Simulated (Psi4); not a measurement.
# triplet CsF: levels of theory compared

We compute a comparison of 4 runs (UHF/3-21G, UDSD-PBEP86/def2-TZVPP, UTPSSh/def2-TZVPP, UMP3/def2-TZVPP) of triplet CsF. 

Program for the calculation: Psi4 1.11.

## Step 1: The molecule

CsF: 2 atoms, total charge 0, spin state triplet. As SMILES of the parent species, `[F][Cs]`. The bond length is the one measured for the parent species. That shape belongs to the parent species and isn't relaxed for this state.

Bond lengths: F1–Cs2 2.345 Å.

## Step 2: Energy and forces at UHF/3-21G (run 1)

File input.json:

```json
{
 "schema_name": "qcschema_input",
 "schema_version": 1,
 "molecule": {
  "schema_name": "qcschema_molecule",
  "schema_version": 2,
  "symbols": ["F", "Cs"],
  "geometry": [0.0, 0.0, 0.0, 0.0, 0.0, 4.43207106],
  "molecular_charge": 0,
  "molecular_multiplicity": 3,
  "fix_symmetry": "c1",
  "fix_com": true,
  "fix_orientation": true
 },
 "driver": "gradient",
 "model": {
  "method": "hf",
  "basis": "3-21G"
 },
 "keywords": {
  "reference": "uhf",
  "puream": true,
  "e_convergence": 1e-09,
  "d_convergence": 1e-08,
  "scf_type": "pk",
  "maxiter": 200
 }
}
```

The run is started by

```console
$ psi4 --qcschema input.json -n 1 --memory 1600MB
```

stdout:

```text
[...]
  Running in c1 symmetry.
[...]
  Nuclear repulsion =  111.685934927225645
[...]
  Multiplicity = 3
[...]
  Nalpha       = 33
  Nbeta        = 31
[...]
    Number of basis functions: 44
[...]
   @UHF iter   1: -7628.73126114088700   -3.37557e+00   7.75699e-03 DIIS/ADIIS
[...]
   @UHF iter  11: -7628.88654903329370   -1.81899e-12   1.93865e-09 DIIS
[...]
   @S^2 Observed:                2.000793834E+00
[...]
    Orbital Energies [Eh]
    ---------------------
    Alpha Occupied:
       1A   -1265.528092     2A   -197.599953     3A   -185.792804
       4A   -185.792475     5A   -185.792475     6A    -42.583000
       7A    -37.492053     8A    -37.491608     9A    -37.491608
      10A    -28.048712    11A    -28.048673    12A    -28.048673
      13A    -28.048584    14A    -28.048584    15A    -26.304417
      16A     -8.680400    17A     -6.757367    18A     -6.755672
      19A     -6.755672    20A     -3.368995    21A     -3.368486
      22A     -3.368486    23A     -3.367547    24A     -3.367547
      25A     -1.699066    26A     -1.240040    27A     -0.891342
      28A     -0.764399    29A     -0.764399    30A     -0.682664
      31A     -0.682664    32A     -0.653750    33A     -0.115683
[...]
  @UHF Final Energy: -7628.88654903329370
   => Energetics <=
    Nuclear Repulsion Energy =            111.6859349272256452
    One-Electron Energy =              -10691.6956596356594673
    Two-Electron Energy =                2951.1231756751403736
    Total Energy =                      -7628.8865490332937043
  UHF NO Occupations:
  HONO-2 :   31  A 1.9998817
  HONO-1 :   32  A 1.0000000
[...]
 Multipole Moments:
 ------------------------------------------------------------------------------------
     Multipole            Electronic (a.u.)      Nuclear  (a.u.)        Total (a.u.)
 ------------------------------------------------------------------------------------
 L = 1.  Multiply by 2.5417464519 to convert [e a0] to [Debye]
 Dipole X            :          0.0000000            0.0000000            0.0000000
 Dipole Y            :         -0.0000000            0.0000000           -0.0000000
 Dipole Z            :       -243.9971392          243.7639083           -0.2332309
 Magnitude           :                                                    0.2332309
[...]
  -Total Gradient:
     Atom            X                  Y                   Z
    ------   -----------------  -----------------  -----------------
       1       -0.000000000139     0.000000000273     0.057921085662
       2        0.000000000139    -0.000000000273    -0.057921083515
[...]
```

The result, in JSON:

```text
{
 "driver": "gradient",
 "model": {
  "method": "hf",
  "basis": "3-21G"
 },
 "success": true,
 "return_result": [-1.3854564051619505e-10, 2.7281361891637996e-10, 0.0579210856620141, 1.385456405161482e-10, -2.728136189163534e-10, -0.057921083514830864],
 "properties": {
  "calcinfo_nbasis": 44,
  "calcinfo_nmo": 44,
  "calcinfo_nalpha": 33,
  "calcinfo_nbeta": 31,
  "calcinfo_natom": 2,
  "nuclear_repulsion_energy": 111.68593492722565,
  "return_energy": -7628.886549033294,
  "return_gradient": [-1.3854564051619505e-10, 2.7281361891637996e-10, 0.0579210856620141, 1.385456405161482e-10, -2.728136189163534e-10, -0.057921083514830864],
  "scf_one_electron_energy": -10691.69565963566,
  "scf_two_electron_energy": 2951.1231756751404,
  "scf_dipole_moment": [1.8905022663885522e-09, -3.722656698582704e-09, -0.23323087340932602],
  "scf_total_energy": -7628.886549033294,
  "scf_total_gradient": [-1.3854564051619505e-10, 2.7281361891637996e-10, 0.0579210856620141, 1.385456405161482e-10, -2.728136189163534e-10, -0.057921083514830864],
  "scf_iterations": 11
 }
}
```

Wall time 2.6 s (1 thread of Intel Xeon Platinum 8488C (Sapphire Rapids), shared host); peak memory 0.19 GiB.

## Step 3: The energy at UDSD-PBEP86/def2-TZVPP (core potential, density fitting for correlation) (run 2)

File run_ase.py:

```python
import numpy as np
from ase.calculators.psi4 import Psi4
from ase import Atoms

atoms = Atoms(['F', 'Cs'], positions=[
    [0.000000, 0.000000, 0.000000],
    [0.000000, 0.000000, 2.345351],
])
calc = Psi4(atoms=atoms, method='dsd-pbep86', basis='def2-TZVPP', memory='1600MB', num_threads=1, charge=0, multiplicity=3, label='psi4-calc', reference='uks')
calc.psi4.set_options({'puream': True, 'e_convergence': 1e-09, 'd_convergence': 1e-08, 'scf_type': 'pk', 'dft_radial_points': 99, 'dft_spherical_points': 590, 'num_frozen_docc': 1, 'maxiter': 200})
atoms.calc = calc

print(f'energy: {atoms.get_potential_energy():.6f} eV')
```

The run is started by

```console
$ python run_ase.py
```

psi4-calc.dat:

```text
[...]
    !!!  WARNING: ECP capability is in beta. Please check occupations closely.  !!!
[...]
  Running in c1 symmetry.
[...]
  Nuclear repulsion =   18.275880268782796
[...]
  Multiplicity = 3
[...]
  Nalpha       = 10
  Nbeta        = 8
[...]
    Number of basis functions: 67
[...]
   @UKS iter   1:  -119.41885079123426   -6.89345e-01   3.93804e-03 DIIS/ADIIS
[...]
   @UKS iter  14:  -119.50113842337042   -3.33955e-12   1.98099e-09 DIIS
[...]
   @S^2 Observed:                2.004981342E+00
[...]
    Orbital Energies [Eh]
    ---------------------
    Alpha Occupied:
       1A    -25.896480     2A     -1.591926     3A     -1.245045
       4A     -0.839838     5A     -0.711518     6A     -0.711518
       7A     -0.637540     8A     -0.637540     9A     -0.613706
      10A     -0.117029
    Alpha Virtual:
      11A      0.000432    12A      0.000432    13A      0.006620
      14A      0.027436    15A      0.027436    16A      0.029364
      17A      0.030455    18A      0.030455    19A      0.039760
      20A      0.094678    21A      0.094678    22A      0.102728
      23A      0.102728    24A      0.127400    25A      0.322316
[...]
  @UKS Final Energy:  -119.50113842337042
   => Energetics <=
    Nuclear Repulsion Energy =             18.2758802687827959
    One-Electron Energy =                -208.0064291149296309
    Two-Electron Energy =                  74.1085587095641785
    DFT Exchange-Correlation Energy =      -3.8791482867877627
    Empirical Dispersion Energy =           0.0000000000000000
    VV10 Nonlocal Energy =                  0.0000000000000000
    Total Energy =                       -119.5011384233704206
[...]
 Multipole Moments:
 ------------------------------------------------------------------------------------
     Multipole            Electronic (a.u.)      Nuclear  (a.u.)        Total (a.u.)
 ------------------------------------------------------------------------------------
 L = 1.  Multiply by 2.5417464519 to convert [e a0] to [Debye]
 Dipole X            :         -0.0000001            0.0000000           -0.0000001
 Dipole Y            :         -0.0000000            0.0000000           -0.0000000
 Dipole Z            :         29.3019209          -29.9110066           -0.6090856
 Magnitude           :                                                    0.6090856
[...]
```

The script printed:

```text
energy: -3256.708449 eV
```

Wall time 8.4 s (1 thread of Intel Xeon Platinum 8488C (Sapphire Rapids), shared host); peak memory 0.45 GiB.

Run 3 isn't shown in full; the table further down has it.

## Step 4: The energy at UMP3/def2-TZVPP (core potential) (run 4)

File input.in:

```
memory 1600 mb

molecule {
  0 3
  F      0.00000000     0.00000000     0.00000000
  Cs     0.00000000     0.00000000     4.43207106
  units au
  symmetry c1
  no_reorient
  no_com
}

set basis def2-TZVPP
set reference uhf
set puream true
set e_convergence 1e-09
set d_convergence 1e-08
set scf_type pk
set num_frozen_docc 1
set maxiter 200
set mp_type conv

energy_value, wavefunction = energy('mp3', return_wfn=True)
```

The run is started by

```console
$ psi4 -i input.in -o input.out -n 1
```

input.out:

```text
[...]
    !!!  WARNING: ECP capability is in beta. Please check occupations closely.  !!!
[...]
  Running in c1 symmetry.
[...]
  Nuclear repulsion =   18.275880260818742
[...]
  Multiplicity = 3
[...]
  Nalpha       = 10
  Nbeta        = 8
[...]
    Number of basis functions: 67
[...]
   @UHF iter   1:  -119.10369797283548   -7.76848e-01   4.44004e-03 ADIIS/DIIS
[...]
   @UHF iter  14:  -119.23155878015480   -3.35802e-11   8.92699e-09 DIIS
[...]
   @S^2 Observed:                2.006226506E+00
[...]
    Orbital Energies [Eh]
    ---------------------
    Alpha Occupied:
       1A    -26.471576     2A     -1.749894     3A     -1.328070
       4A     -0.940336     5A     -0.804250     6A     -0.804250
       7A     -0.682167     8A     -0.682167     9A     -0.660738
      10A     -0.123999
    Alpha Virtual:
      11A      0.014929    12A      0.014929    13A      0.021257
      14A      0.042695    15A      0.042992    16A      0.042992
      17A      0.044357    18A      0.044357    19A      0.055199
      20A      0.128787    21A      0.128787    22A      0.138422
      23A      0.138422    24A      0.163036    25A      0.367766
[...]
  @UHF Final Energy:  -119.23155878015480
   => Energetics <=
    Nuclear Repulsion Energy =             18.2758802608187416
    One-Electron Energy =                -207.9180978349507996
    Two-Electron Energy =                  70.4106587939772481
    Total Energy =                       -119.2315587801547991
  UHF NO Occupations:
  HONO-2 :    8  A 1.9987273
  HONO-1 :    9  A 1.0000000
[...]
 Multipole Moments:
 ------------------------------------------------------------------------------------
     Multipole            Electronic (a.u.)      Nuclear  (a.u.)        Total (a.u.)
 ------------------------------------------------------------------------------------
 L = 1.  Multiply by 2.5417464519 to convert [e a0] to [Debye]
 Dipole X            :         -0.0000001            0.0000000           -0.0000001
 Dipole Y            :          0.0000000            0.0000000            0.0000000
 Dipole Z            :        -40.6809525           39.8886395           -0.7923129
 Magnitude           :                                                    0.7923129
[...]
	SCS-MP2 Total Energy (a.u.)        :  -119.57048863735899
	SOS-MP2 Total Energy (a.u.)        :  -119.56638032875145
[...]
	SOS-PI-MP2 Total Energy (a.u.)     :  -119.59213583248966
[...]
	MP2 Total Energy (a.u.)            :  -119.57870525457405
[...]
	SCS-MP3 Total Energy (a.u.)        :  -119.57597746964289
[...]
	MP3 Total Energy (a.u.)            :  -119.60066058370967
[...]
```

It took 8.4 s on 1 thread of Intel Xeon Platinum 8488C (Sapphire Rapids), shared host; peak memory 0.4 GiB.

## Step 5: Overview of the runs

```tsv
run	level	task	core potential	energy (Eh)	HOMO energy (eV)	⟨S²⟩	wall time
1	UHF/3-21G	gradient	none	-7628.886549	-3.15	2.001	2.6 s
2	UDSD-PBEP86/def2-TZVPP (core potential, density fitting for correlation)	energy	def2	-119.681829	-3.18	2.005	8.4 s
3	UTPSSh/def2-TZVPP (core potential)	gradient	def2	-119.893264	-2.31	2.003	17 s
4	UMP3/def2-TZVPP (core potential)	energy	def2	-119.600661	-3.37	2.006	8.4 s
```

## Step 6: Results

| quantity | value |
| --- | --- |
| run 4: total energy | -119.60066 Eh |
| run 4: HOMO energy (Hartree–Fock orbitals) (highest over α and β) | -3.37 eV |
| run 4: LUMO energy (Hartree–Fock orbitals) (lowest over α and β) | -0.76 eV |
| run 4: correlation energy (1 core orbital frozen) | -369.1 mEh |
| run 4: ⟨S²⟩ of the reference determinant | 2.006 |

In words: Totals of different functionals can't be ranked against each other. Some runs of one species differ in core potentials or relativity; totals across that change don't compare. In run 1 relativity is left out where basis or elements ask for it. All runs together took 37 s, the longest 17 s.
